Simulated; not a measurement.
GeH5IOSi, SMILES O[SiH]([GeH3])I, vertical energies of changing the electron count

Program: the program's Python interface.

Typed at the interpreter:
```pycon
>>> import dft as az
>>> from ase import Atoms
>>> def total_energy(molecule, charge=0, unpaired=0):
...     calc = molecule.calculation().basis(gaussian="def2-SVPD").functional("pbe0")
...     if charge:
...         calc = calc.charge(charge)
...     if unpaired:
...         calc = calc.spin("collinear", total=unpaired)
...     return calc.run(threads=1, pin="off").report["free_energy_ev"]
...
>>> atoms = Atoms(["O", "Si", "Ge", "I", "H", "H", "H", "H", "H"], positions=[
...     (-1.2661, 1.0129, 1.1343),
...     (-0.6741, 0.3876, -0.3221),
...     (1.3218, -0.6257, 0.1261),
...     (-2.161, -1.2719, -1.2303),
...     (-2.1465, 1.5025, 0.8201),
...     (-0.4661, 1.4754, -1.3114),
...     (2.368, 0.4253, 0.7143),
...     (1.9725, -1.2145, -1.1711),
...     (1.14, -1.7378, 1.2229),
... ])
>>> mol = az.Crystal.molecule_from_ase(atoms)
>>> parent = total_energy(mol, 0, 0)

>>> cation = total_energy(mol, 1, 1)
>>> print(f"E(N)   = {parent:.5f} eV")
E(N)   = -74603.81881 eV
>>> print(f"E(N-1) = {cation:.5f} eV  (1 unpaired)")
E(N-1) = -74594.27356 eV  (1 unpaired)
>>> print(f"vertical ionisation energy {cation - parent:.3f} eV")
vertical ionisation energy 9.545 eV
>>> anion = total_energy(mol, -1, 1)
>>> print(f"E(N+1) = {anion:.5f} eV  (1 unpaired)")
E(N+1) = -74603.30436 eV  (1 unpaired)
>>> print(f"vertical electron affinity {parent - anion:.3f} eV" + ("" if anion < parent else " (unbound in this basis)"))
vertical electron affinity -0.514 eV (unbound in this basis)
>>> print(f"fundamental gap IP - EA = {cation + anion - 2 * parent:.3f} eV")
fundamental gap IP - EA = 10.060 eV
```

At this unrelaxed geometry removing an electron costs 9.55 eV and an added one is unbound in this basis (by 0.51 eV).

Notes:
- Total energies depend on the basis set; only differences at equal settings carry meaning.
- The geometry is a force-field or estimated start, not a minimum of this method, and the basis set is short of its limit. All parts are taken at fixed geometry, without zero-point energy. At an unrelaxed start these energies can be a whole eV from those at the minimum, and a small affinity can change sign.
- def2 sets replace the cores of elements past krypton by effective core potentials.
- A negative electron affinity means that the anion is unbound here; its size hangs on the basis and tends to about zero as the basis grows, and so does its part in any gap built on it.
- It ran for 90 s on 1 thread of Intel(R) Xeon(R) 6975P-C (Granite Rapids) (shared host), peak memory 0.82 GiB.

(Lines on the test bed's own set-up are left out of the output.)
